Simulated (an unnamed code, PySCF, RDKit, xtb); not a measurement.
# CHBCuSe+: from the formula to a structure

Task: start from the formula CHBCuSe+ (charge +1), draw up candidate structures, narrow them down in stages, and characterise the one that lies lowest at 600 K.

Plan: many cheap relaxations first (GFN2-xTB), then density-functional screening, relaxation at PBE0-D3(BJ)/pcseg-1, vibrations and a final energy. The numbers are computed, not measured.

7 further runs of the same task are left out: 7 set aside as unsound or not needed.

### 1 Candidates

A program enumerates the bonding patterns with one Lewis structure each (two rings at most, one unusual centre or charged pair), with their diastereomers. O–O, O–halogen and N–halogen bonds and N–N–N chains are not drawn. That gives 48 candidates.

c007 [B+]=[C+][Cu-][SeH]; c017 [Cu][B]=C=[SeH+]; c022 [B+]=C[Se][Cu]; c084 [CuH-][B+]C#[Se+]; c116 [CH+]1[B]2[Cu-][Se@+]12; c140 B=[Se](#[C+])[Cu]; c169 [Cu][Se@@]1=[C+]B1; c170 [B+]=[Se](#C)[Cu]; c191 [B+]=C=[Se+][CuH-]; c213 [BH]1[C+]=[Se+][Cu-]1; c217 [B+]1C=[Se+][Cu-]1; c223 [C+]#[SeH]=[B][Cu]; c241 [Cu][Se@+]1B=C1; c257 [C+]#[B-][SeH+][Cu]; c278 B#C[SeH+][Cu]; c282 [B+]=[C]([Cu])[SeH]; c337 [BH+][Se]#[C][Cu]; c340 [Cu]/[C+]=B/[SeH]; c344 [Cu][C@@H]1B=[Se+]1; c398 [Cu][B+]C=[Se]; c426 [Cu]/[C+]=B\[SeH]; c493 [B+]1[Cu-][CH]=[Se+]1; c523 [BH+][C]1=[Se+][Cu-]1; c525 [B]1=[C+][SeH+][Cu-]1; c529 [Cu][B]1C=[Se+]1; c551 [Cu][B@@H-]1[C+]=[Se+]1; c614 [Cu][C]1=B[SeH+]1; c628 [SeH+]=[C]1[B+][Cu-]1; c635 [CH+]=B[Se][Cu]; c659 B1[C+]2[Cu-][Se@+]12; c675 [B+]=[SeH]#[C][Cu]; c702 [Cu][BH]C#[Se+]; c747 [B+]=[Se]=[CH][Cu]; c754 B1=[C+][Cu-][SeH+]1; c765 [Cu][CH+]B=[Se]; c785 B=C=[Se+][Cu]; c788 [BH+][C]([Cu])=[Se]; c810 B1=[Se+][Cu-][CH+]1; c813 [BH+][Cu-][C]#[Se+]; c885 [Cu-]1[B]2[SeH+][C+]12; and 8 more.

Candidates are built by distance geometry, with a force field where one applies, in up to four conformers (letters a to d). 10 starts with atoms placed at random are added, to find patterns that the rules miss.

### 2 Search with GFN2-xTB

All 58 starts are relaxed the same way. One of them, c455 (atoms placed at random), in full:

start.xyz reads:

```xyz
5
c455
C     -0.902930     1.829700     0.164080
B     -1.381860     0.558720     0.365000
Cu    -0.372340    -0.519830    -1.763710
Se     1.131410    -0.090800     0.466160
H      0.267210    -0.168200     1.601750
```

Run with:

```sh
$ xtb start.xyz --gfn 2 --opt --chrg 1
```

Output (excerpt; [...] marks lines left out):

```text
* xtb version 6.7.1
[...]
          :  # basis functions                  29          :
[...]
          :  # electrons                        24          :
[...]
          :  Hamiltonian                  GFN2-xTB          :
[...]
          :  net charge                          1          :
          :  unpaired electrons                  0          :
[...]
   *** convergence criteria satisfied after 17 iterations ***
[...]
   *** GEOMETRY OPTIMIZATION CONVERGED AFTER 31 ITERATIONS ***
[...]
   *** convergence criteria satisfied after 3 iterations ***
[...]
         ::                     SUMMARY                     ::
         :::::::::::::::::::::::::::::::::::::::::::::::::::::
         :: total energy             -10.361922393052 Eh    ::
         :: gradient norm              0.000807228779 Eh/a0 ::
         :: HOMO-LUMO gap              0.322092057139 eV    ::
         ::.................................................::
         :: SCC energy               -10.437990274976 Eh    ::
         :: -> isotropic ES            0.113049001711 Eh    ::
         :: -> anisotropic ES         -0.007896385499 Eh    ::
         :: -> anisotropic XC         -0.006829374571 Eh    ::
         :: -> dispersion             -0.003044948017 Eh    ::
         :: repulsion energy           0.076067881924 Eh    ::
         :: add. restraining           0.000000000000 Eh    ::
         :: total charge               1.000000000000 e     ::
         :::::::::::::::::::::::::::::::::::::::::::::::::::::
[...]
        12        1.9961           -0.5490293             -14.9398 (HOMO)
        13        0.0039           -0.5371926             -14.6178 (LUMO)
[...]
     #   Z          covCN         q      C6AA      α(0)
     1   6          1.783    -0.157    35.710     9.659
     2   5          1.813     0.186    38.423    13.059
     3  29          0.875     0.487   143.065    27.334
     4  34          1.830     0.329   224.996    26.138
     5   1          0.923     0.155     1.357     1.822
[...]
     #   Z sym  total        # sym  WBO       # sym  WBO       # sym  WBO
 ---------------------------------------------------------------------------
     1   6      3.503 --     2      2.023     3      1.166     4      0.285
     2   5      3.555 --     1      2.023     4      1.479
     3  29      1.311 --     1      1.166     4      0.108
     4  34      2.800 --     2      1.479     5      0.928     1      0.285
                             3      0.108
     5   1      0.974 --     4      0.928
 ---------------------------------------------------------------------------
[...]
molecular dipole:
                 x           y           z       tot (Debye)
 q only:       -0.740       0.642      -0.205
   full:       -1.183       1.004      -1.161       4.926
molecular quadrupole (traceless):
[...]
          | TOTAL ENERGY              -10.361922393052 Eh   |
          | GRADIENT NORM               0.000807228779 Eh/α |
          | HOMO-LUMO GAP               0.322092057139 eV   |
           -------------------------------------------------
[...]
```

### 3 What the search left

57 of the 58 relaxations converged; 39 ended on a minimum already found. 18 distinct structures remain:

| label | start | SMILES after | spin | energy (kcal/mol) | note |
| --- | --- | --- | --- | --- | --- |
| c398a | drawn and random | [Cu][B]1C=[Se+]1 | singlet | 0.0 | bonds changed |
| c897a | drawn and random | [Cu][C]1=[Se+]B1 | singlet | 0.1 | bonds changed |
| c084a | drawn | [Cu][BH]C#[Se+] | singlet | 0.1 | bonds changed |
| c578 | random and drawn | [Cu][CH+]B=[Se] | singlet | 0.9 |  |
| c785a | drawn | B=C=[Se+][Cu] | singlet | 15.3 |  |
| c635a | drawn | [CH+]=B[Se][Cu] | singlet | 23.7 |  |
| c223a | drawn | [Cu][B]=C=[SeH+] | singlet | 31.2 | bonds changed |
| c945a | drawn | [Cu][B]=C=[SeH+] | singlet | 31.5 | bonds changed |
| c743 | random | [CuH][C][B][Se] ‡ | singlet | 37.8 |  |
| c813a | drawn | [BH][Cu][C][Se] ‡ | singlet | 40.5 |  |
| c939 | random and drawn | [Cu][C][B][SeH] ‡ | singlet | 42.4 |  |
| c022a | drawn | [B+]=C[Se][Cu] | singlet | 56.7 |  |
| c278a | drawn | B#C[SeH+][Cu] | singlet | 68.9 |  |
| c921a | drawn | C#[Se][B+][Cu] | singlet | 70.1 |  |
| c191a | drawn | [B][C][Se][CuH] ‡ | singlet | 70.9 |  |
| c140a | drawn | [BH+][Se]#[C][Cu] | singlet | 78.9 | bonds changed |
| c902a | drawn | [C+]#[Se][BH][Cu] | singlet | 80.9 |  |
| c747a | drawn | [B+]=[Se]=[CH][Cu] | singlet | 90.1 |  |

‡ marks the bonded skeleton alone, with all bonds drawn single: no Lewis structure was assigned that passes a check against the bond lengths.

### 4 Screening with a density functional

A choice of the minima (the low ones first, few conformers of a pattern, up to a cap) and the lowest that fell apart get a single point at r2SCAN-D4/def2-SVP on the tight-binding geometry, and one at HF/STO-3G for comparison. The lowest singlets are also tried as triplets at the same geometry (label ending in t). The first, c398a:

input.yaml reads:

```yaml
crystal:
  periodic: [false, false, false]
  atoms:
    - {symbol: C, position_ang: [1.109574, -0.287149, -1.375290]}
    - {symbol: B, position_ang: [0.379649, 0.655026, -2.251893]}
    - {symbol: Cu, position_ang: [-0.121812, 2.466304, -2.866262]}
    - {symbol: Se, position_ang: [0.169642, -1.297335, -2.485276]}
    - {symbol: H, position_ang: [1.780208, -0.542671, -0.576345]}
basis:
  gaussian:
    orbitals: def2-SVP
scf:
  lower_state_search: "off"
hamiltonian:
  xc: r2scan
  dispersion: d4
total_charge: 1
```

Run with:

```sh
$ dft run input.yaml --threads 2 --pin off --max-ram 4350MiB --events-out events.jsonl --progress --plain --runs-dir runs
```

Output (excerpt; [...] marks lines left out):

```text
Warning: RAYON_NUM_THREADS=2 ignored (pool sized by the plan → 2); use --threads N
Functional definition: r2SCAN
  name "r2SCAN"
[...]
1100 factors; their error is unknown
[...]
mean field -111693.66812124 eV, -4104.6665947682 hartree, gradient 2.9e-6 eV, S^2 0.000000; 0 other end points of the search recorded, 0 dependent functions left out
reference -111693.66815078 eV, -4104.6665958537 hartree; 37, 37 occupied and 59, 59 virtual orbitals, 1100 factors
Total energy: -111693.69547603 eV, -4104.6676000382 hartree
Checks for a lower state left out: stability, starts, cluster_reference, orbital_swaps, neighbouring_geometries, increment
```

Run time: 1.6 s. Hardware: 2 threads of Arm Neoverse V2, shared host.

Relative energies in kcal/mol, each column from its lowest structure that stays in one piece:

| label | SMILES | spin | GFN2-xTB | HF/STO-3G | r2SCAN-D4/def2-SVP |
| --- | --- | --- | --- | --- | --- |
| c897a | [Cu][C]1=[Se+]B1 | singlet | 0.1 | 0.0 | 0.0 |
| c398a | [Cu][B]1C=[Se+]1 | singlet | 0.0 | 22.0 | 2.8 |
| c578 | [Cu][CH+]B=[Se] | singlet | 0.9 | 18.5 | 4.9 |
| c578t | [Cu][CH+]B=[Se] | triplet | – | – | 10.6 |
| c084a | [Cu][BH]C#[Se+] | singlet | 0.1 | 38.0 | 14.6 |
| c785a | B=C=[Se+][Cu] | singlet | 15.3 | 39.5 | 29.2 |
| c635a | [CH+]=B[Se][Cu] | singlet | 23.7 | 34.0 | 31.8 |
| c897at | [Cu][C]1=[Se+]B1 | triplet | – | – | 36.1 |
| c398at | [Cu][B]1C=[Se+]1 | triplet | – | – | 36.3 |

### 5 Patterns that tight binding lost

Some ordinary bonding patterns rearranged or fell apart under GFN2-xTB. Their starts are relaxed at r2SCAN-D4/def2-SVP instead (label ending in r). The first, c282ar:

input.yaml reads:

```yaml
crystal:
  periodic: [false, false, false]
  atoms:
    - {symbol: C, position_ang: [-2.515271, 0.182074, 0.692538]}
    - {symbol: B, position_ang: [-3.228219, -0.107211, 1.740568]}
    - {symbol: Cu, position_ang: [-1.062287, -1.324565, 0.108698]}
    - {symbol: Se, position_ang: [-2.502237, 1.791809, -0.360096]}
    - {symbol: H, position_ang: [-1.519682, 2.487488, 0.595829]}
basis:
  gaussian: {orbitals: def2-SVP}
total_charge: 1
hamiltonian: {xc: r2scan, dispersion: d4}
scf: {lower_state_search: "off"}
relax: {f_tol: 0.01}
```

Run with:

```sh
$ dft run input.yaml --threads 2 --pin off --max-ram 4350MiB --events-out events.jsonl --progress --plain --runs-dir runs
```

Output (excerpt; [...] marks lines left out):

```text
Warning: RAYON_NUM_THREADS=2 ignored (pool sized by the plan → 2); use --threads N
[...]
Functional definition: r2SCAN
  name "r2SCAN"
[...]
1100 factors; their error is unknown
[...]
mean field -111689.00189254 eV, -4104.4951140263 hartree, gradient 1.9e-6 eV, S^2 0.000000; 0 other end points of the search recorded, 0 dependent functions left out
[...]
reference -111689.00192153 eV, -4104.4951150917 hartree; 37, 37 occupied and 59, 59 virtual orbitals, 1100 factors
relax step   1: F+E_penalty+E_count = -111689.03412755 eV  Δ(F+E_penalty+E_count) = +0.000e0 eV  max|allowed force component| = 7.015e0 eV/Å  Δτ_max = 0.0000 Å  (54 SCF iters, accepted)
[...]
relax step   4: F+E_penalty+E_count = -111690.11442161 eV  Δ(F+E_penalty+E_count) = -1.655e-1 eV  max|allowed force component| = 4.732e-1 eV/Å  Δτ_max = 0.1942 Å  (31 SCF iters, accepted)
[...]
relax step  14: F+E_penalty+E_count = -111691.15648497 eV  Δ(F+E_penalty+E_count) = -1.437e-4 eV  max|allowed force component| = 3.290e-2 eV/Å  Δτ_max = 0.0066 Å  (25 SCF iters, accepted)
[...]
relax step  15: F+E_penalty+E_count = -111691.15656297 eV  Δ(F+E_penalty+E_count) = -7.800e-5 eV  max|allowed force component| = 3.023e-3 eV/Å  Δτ_max = 0.0026 Å  (26 SCF iters, accepted)
Total energy: -111691.15659444 eV, -4104.5742978605 hartree
Atom 0 at    -1.808316     0.375615     0.800259 Å, force     0.000729    -0.002279     0.003023 eV/Å
Atom 1 at    -2.853235    -0.365716     1.526542 Å, force     0.001390     0.000404    -0.002343 eV/Å
Atom 2 at    -2.115951    -1.549547     0.195793 Å, force    -0.000676     0.001694     0.000014 eV/Å
Atom 3 at    -1.624623     1.799035    -0.268909 Å, force    -0.002765     0.000694     0.001418 eV/Å
Atom 4 at    -2.425571     2.770208     0.523852 Å, force     0.001322    -0.000513    -0.002113 eV/Å
Dipole moment:     0.012306    -0.272028    -0.079117 e Å
Checks for a lower state left out: stability, starts, cluster_reference, orbital_swaps, neighbouring_geometries, increment
```

Run time: 38 s. Hardware: 2 threads of Arm Neoverse V2, shared host.

Energies at r2SCAN-D4/def2-SVP after that relaxation, from the lowest structure of the screen (which was not relaxed at this level):

| label | SMILES | spin | energy (kcal/mol) |
| --- | --- | --- | --- |
| c282ar | [SeH][C]1[B][Cu]1 ‡ | singlet | 61.3 |

‡ marks the bonded skeleton alone, with all bonds drawn single: no Lewis structure was assigned that passes a check against the bond lengths.

### 6 Refinement at PBE0-D3(BJ)/pcseg-1

5 candidates are relaxed at PBE0-D3(BJ)/pcseg-1 (chosen among the lowest in one piece, with other spins of them). The first, c897a:

input.yaml reads:

```yaml
crystal:
  periodic: [false, false, false]
  atoms:
    - symbol: C
      position_ang: [-1.653551, 0.626800, 0.247931]
    - symbol: B
      position_ang: [-2.882204, 0.631226, 1.088381]
    - symbol: Cu
      position_ang: [0.186488, 1.160824, -0.088248]
    - symbol: Se
      position_ang: [-3.002754, -0.349804, -0.500826]
    - symbol: H
      position_ang: [-3.465291, 0.949906, 2.025759]
basis:
  gaussian:
    orbitals: pcseg-1.json
total_charge: 1
hamiltonian:
  xc: pbe0
  dispersion: d3bj
scf:
  lower_state_search: off
relax:
  f_tol: 0.003
```

The basis set pcseg-1 is read from a file made from the Basis Set Exchange's data (not shown).

Run with:

```sh
$ dft run input.yaml --threads 2 --pin off --max-ram 4350MiB --events-out events.jsonl --progress --plain --runs-dir runs
```

Output (excerpt; [...] marks lines left out):

```text
Warning: RAYON_NUM_THREADS=2 ignored (pool sized by the plan → 2); use --threads N
[...]
Functional definition: PBE0
  name "PBE0"
[...]
1013 factors; integrals over basis functions are off by at most 2.1e-4 eV
[...]
mean field -111681.54474323 eV, -4104.2210688437 hartree, gradient 1.6e-6 eV, S^2 0.000000; 0 other end points of the search recorded, 0 dependent functions left out
[...]
reference -111681.54477560 eV, -4104.2210700335 hartree; 37, 37 occupied and 54, 54 virtual orbitals, 1013 factors
relax step   1: F+E_penalty+E_count = -111681.66669428 eV  Δ(F+E_penalty+E_count) = +0.000e0 eV  max|allowed force component| = 1.282e0 eV/Å  Δτ_max = 0.0000 Å  (20 SCF iters, accepted)
[...]
relax step   6: F+E_penalty+E_count = -111681.76191903 eV  Δ(F+E_penalty+E_count) = -5.447e-5 eV  max|allowed force component| = 3.028e-3 eV/Å  Δτ_max = 0.0026 Å  (17 SCF iters, accepted)
[...]
relax step   7: F+E_penalty+E_count = -111681.76191982 eV  Δ(F+E_penalty+E_count) = -7.895e-7 eV  max|allowed force component| = 7.735e-5 eV/Å  Δτ_max = 0.0003 Å  (13 SCF iters, accepted)
Total energy: -111681.76195188 eV, -4104.2290511145 hartree
Atom 0 at    -1.621575     0.656637     0.277565 Å, force    -0.000048     0.000002     0.000052 eV/Å
Atom 1 at    -2.861538     0.652719     1.110750 Å, force     0.000022     0.000023    -0.000004 eV/Å
Atom 2 at     0.140780     1.117572    -0.131135 Å, force    -0.000021     0.000010     0.000027 eV/Å
Atom 3 at    -2.954212    -0.349433    -0.533161 Å, force    -0.000030    -0.000021    -0.000013 eV/Å
Atom 4 at    -3.520767     0.941458     2.048978 Å, force     0.000077    -0.000014    -0.000063 eV/Å
Dipole moment:     0.470726     0.242450     0.094066 e Å
Checks for a lower state left out: stability, starts, cluster_reference, orbital_swaps, neighbouring_geometries, increment
```

Run time: 14 s. Hardware: 2 threads of Arm Neoverse V2, shared host.

Energy change by step (eV): 0.0000, -0.0694, -0.0938, -0.0948, -0.0952, -0.0952, -0.0952.

After the run. Bond lengths: C1–B2 1.494 Å, C1–Cu3 1.867 Å, C1–Se4 1.856 Å, B2–Se4 1.928 Å, B2–H5 1.182 Å. Angles: C1–B2–Se4 64.3°, B2–C1–Cu3 155.0°, B2–C1–Se4 69.3°, Cu3–C1–Se4 135.7°, C1–Se4–B2 46.5°, C1–B2–H5 154.8°, Se4–B2–H5 141.0°.

### 7 The relaxed candidates

| label | spin | r2SCAN-D4/def2-SVP (kcal/mol) | PBE0-D3(BJ)/pcseg-1, relaxed (kcal/mol) | time | note |
| --- | --- | --- | --- | --- | --- |
| c897a | singlet | 0.0 | 0.0 | 14 s |  |
| c398a | singlet | 2.8 | 2.5 | 16 s |  |
| c578t | triplet | 10.6 | 5.8 | 77 s | rearranged to [CH]1[B]2[Se][Cu]12 ‡ |
| c578 | singlet | 4.9 | 7.7 | 18 s |  |
| c084a | singlet | 14.6 | 18.1 | 41 s | rearranged to [Se][C]1[BH][Cu]1 ‡ |

‡ marks the bonded skeleton alone, with all bonds drawn single: no Lewis structure was assigned that passes a check against the bond lengths.

c897a: Bond lengths: C1–B2 1.494 Å, C1–Cu3 1.867 Å, C1–Se4 1.856 Å, B2–Se4 1.928 Å, B2–H5 1.182 Å. Angles: C1–B2–Se4 64.3°, B2–C1–Cu3 155.0°, B2–C1–Se4 69.3°, Cu3–C1–Se4 135.7°, C1–Se4–B2 46.5°, C1–B2–H5 154.8°, Se4–B2–H5 141.0°.

c398a: Bond lengths: C1–B2 1.491 Å, B2–Cu3 1.919 Å, C1–Se4 1.782 Å, B2–Se4 2.072 Å, C1–H5 1.091 Å. Angles: C1–B2–Cu3 163.5°, C1–B2–Se4 57.3°, Cu3–B2–Se4 139.2°, B2–C1–Se4 78.0°, C1–Se4–B2 44.7°, B2–C1–H5 152.0°, Se4–C1–H5 130.0°.

c578t: Bond lengths: C1–B2 1.406 Å, C1–Cu3 2.074 Å, B2–Cu3 2.109 Å, B2–Se4 1.815 Å, Cu3–Se4 2.559 Å, C1–H5 1.084 Å. Angles: C1–B2–Cu3 69.0°, C1–B2–Se4 150.1°, Cu3–B2–Se4 81.0°, B2–C1–Cu3 71.7°, C1–Cu3–B2 39.3°, C1–Cu3–Se4 83.8°, B2–Cu3–Se4 44.5°, B2–Se4–Cu3 54.5°, B2–C1–H5 162.8°, Cu3–C1–H5 125.6°.

c578: Bond lengths: C1–B2 1.467 Å, C1–Cu3 1.864 Å, B2–Se4 1.751 Å, C1–H5 1.100 Å. Angles: C1–B2–Se4 177.0°, B2–C1–Cu3 122.3°, B2–C1–H5 119.0°, Cu3–C1–H5 118.7°.

### 8 Vibrations and thermal terms

The lowest few in one piece go on as finalists (c084a drops out). Harmonic vibrations at PBE0-D3(BJ)/pcseg-1 test each finalist and give the zero-point energy and the thermal terms. The first, c897a:

input.yaml reads:

```yaml
crystal:
  periodic: [false, false, false]
  atoms:
    - {symbol: C, position_ang: [-1.621575, 0.656637, 0.277565]}
    - {symbol: B, position_ang: [-2.861538, 0.652719, 1.110750]}
    - {symbol: Cu, position_ang: [0.140780, 1.117572, -0.131135]}
    - {symbol: Se, position_ang: [-2.954212, -0.349433, -0.533161]}
    - {symbol: H, position_ang: [-3.520767, 0.941458, 2.048978]}
basis:
  gaussian:
    orbitals: pcseg-1.json
total_charge: 1
hamiltonian:
  xc: pbe0
  dispersion: d3bj
scf:
  lower_state_search: "off"
phonons: {}
```

The basis set pcseg-1 is read from a file made from the Basis Set Exchange's data (not shown).

Run with:

```sh
$ dft run input.yaml --threads 2 --pin off --max-ram 4350MiB --events-out events.jsonl --progress --plain --runs-dir runs
```

Output (excerpt; [...] marks lines left out):

```text
Warning: RAYON_NUM_THREADS=2 ignored (pool sized by the plan → 2); use --threads N
Functional definition: PBE0
  name "PBE0"
[...]
1013 factors; integrals over basis functions are off by at most 3.1e-4 eV
[...]
mean field -111681.63935150 eV, -4104.2245456335 hartree, gradient 7.1e-7 eV, S^2 0.000000; 0 other end points of the search recorded, 0 dependent functions left out
[...]
reference -111681.63938356 eV, -4104.2245468117 hartree; 37, 37 occupied and 54, 54 virtual orbitals, 1013 factors
[...]
1013 factors; integrals over basis functions are off by at most 3.1e-4 eV
mean field -111681.63929887 eV, -4104.2245436996 hartree, gradient 2.4e-6 eV, S^2 0.000000; 0 other end points of the search recorded, 0 dependent functions left out
[...]
reference -111681.63933094 eV, -4104.2245448779 hartree; 37, 37 occupied and 54, 54 virtual orbitals, 1013 factors
[...]
reference -111681.63936986 eV, -4104.2245463084 hartree; 37, 37 occupied and 54, 54 virtual orbitals, 1013 factors
Total energy: -111681.76195172 eV, -4104.2290511085 hartree
Atom 0 at    -1.621575     0.656637     0.277565 Å, force    -0.000041     0.000012     0.000049 eV/Å
Atom 1 at    -2.861538     0.652719     1.110750 Å, force     0.000018     0.000022     0.000025 eV/Å
Atom 2 at     0.140780     1.117572    -0.131135 Å, force    -0.000020     0.000008     0.000028 eV/Å
Atom 3 at    -2.954212    -0.349433    -0.533161 Å, force    -0.000037    -0.000031    -0.000028 eV/Å
Atom 4 at    -3.520767     0.941458     2.048978 Å, force     0.000080    -0.000011    -0.000073 eV/Å
Dipole moment:     0.470725     0.242451     0.094065 e Å
Vibrations: 137.47 259.97 331.17 628.05 716.15 744.23 784.48 1262.42 2847.34 cm⁻¹, zero-point energy 0.478039 eV
Checks for a lower state left out: stability, starts, cluster_reference, orbital_swaps, neighbouring_geometries, increment
```

It took 32 s on 2 threads of Arm Neoverse V2, shared host.

### 9 Zero-point energy and free-energy terms

At 600 K and 1 atm, ideal gas, rigid rotor and harmonic oscillator:

| label | SMILES | spin | point group | lowest mode (cm⁻¹) | zero-point (kcal/mol) | G − E (kcal/mol) |
| --- | --- | --- | --- | --- | --- | --- |
| c897a | [Cu][C]1[BH][Se]1 ‡ | singlet | Cs | 137 | 11.0 | -32.9 |
| c398a | [Cu][B]1C=[Se+]1 | singlet | Cs | 126 | 11.9 | -32.3 |
| c578t | [CH]1[B]2[Se][Cu]12 ‡ | triplet | Cs | 116 | 11.0 | -34.8 |
| c578 | [Cu][CH+]B=[Se] | singlet | Cs | 65 | 11.4 | -34.0 |

‡ marks the bonded skeleton alone, with all bonds drawn single: no Lewis structure was assigned that passes a check against the bond lengths.

[end of part 1 of 2]
